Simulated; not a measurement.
**Ca3Cd: energies, forces and stress near the listed structure**

Method: DFT PBEsol, scalar-relativistic, plane waves, PAW.

## 1. The starting structure

The structure is cubic, space group Pm-3m (No. 221). Conventional cell: a = 5.159 Å, b = 5.159 Å, c = 5.159 Å, α = 90.00°, β = 90.00°, γ = 90.00°. Around Ca (site symmetry 4/mmm) lie 8 Ca at 3.65 Å and 4 Cd at 3.65 Å. Cd (site symmetry m-3m) is surrounded by 12 Ca at 3.65 Å.

Structure file:

```cif
data_structure
_symmetry_space_group_name_H-M 'P 1'
_symmetry_Int_Tables_number 1
_cell_length_a 5.1586
_cell_length_b 5.1586
_cell_length_c 5.1586
_cell_angle_alpha 90.000
_cell_angle_beta 90.000
_cell_angle_gamma 90.000
_cell_volume 137.28
loop_
_atom_site_label
_atom_site_type_symbol
_atom_site_fract_x
_atom_site_fract_y
_atom_site_fract_z
_atom_site_occupancy
Ca1 Ca 0.00000 0.50000 0.50000 1
Ca2 Ca 0.50000 0.00000 0.50000 1
Ca3 Ca 0.50000 0.50000 0.00000 1
Cd1 Cd 0.00000 0.00000 0.00000 1
```

The structure comes from the Materials Project (structure only).

## 2. Substitution of an element: Ca → Ba, probe on a coarse mesh

The change: Ba takes all sites of Ca, and lengths are scaled by 1.104 as a first guess of the size; strain xx, yy, zz, yz, xz, xy = +3.3, +3.3, +3.3, +0.0, +0.0, +0.0 %.

input.yaml reads:

```yaml
crystal:
  lattice:
    - [5.8849764452, 0.0, 0.0]
    - [0.0, 5.8849764452, 0.0]
    - [0.0, 0.0, 5.8849764452]
  atoms:
    - { symbol: Ba, position: [0.0, 0.5, 0.5] }
    - { symbol: Ba, position: [0.5, 0.0, 0.5] }
    - { symbol: Ba, position: [0.5, 0.5, 0.0] }
    - { symbol: Cd, position: [0.0, 0.0, 0.0] }
basis:
  ecutwfc: 420
kpoints:
  mp_grid: { grid: [4, 4, 4] }
hamiltonian:
  xc: pbesol
scf:
  occupations: { method: gaussian, width: 0.1 }
output:
  forces: true
  stress: true
  eigenvalues: true
```

Launch:

```bash
> dft run input.yaml --threads 1 --pin off --max-ram 1331MiB --backend cpu --events-out ev --progress --plain --runs-dir out
```

**Question.** How long does this run take on 1 thread of an x86-64 CPU, shared host, and how much memory does it need?

About 2.2 s, with a peak of 0.5 GiB.
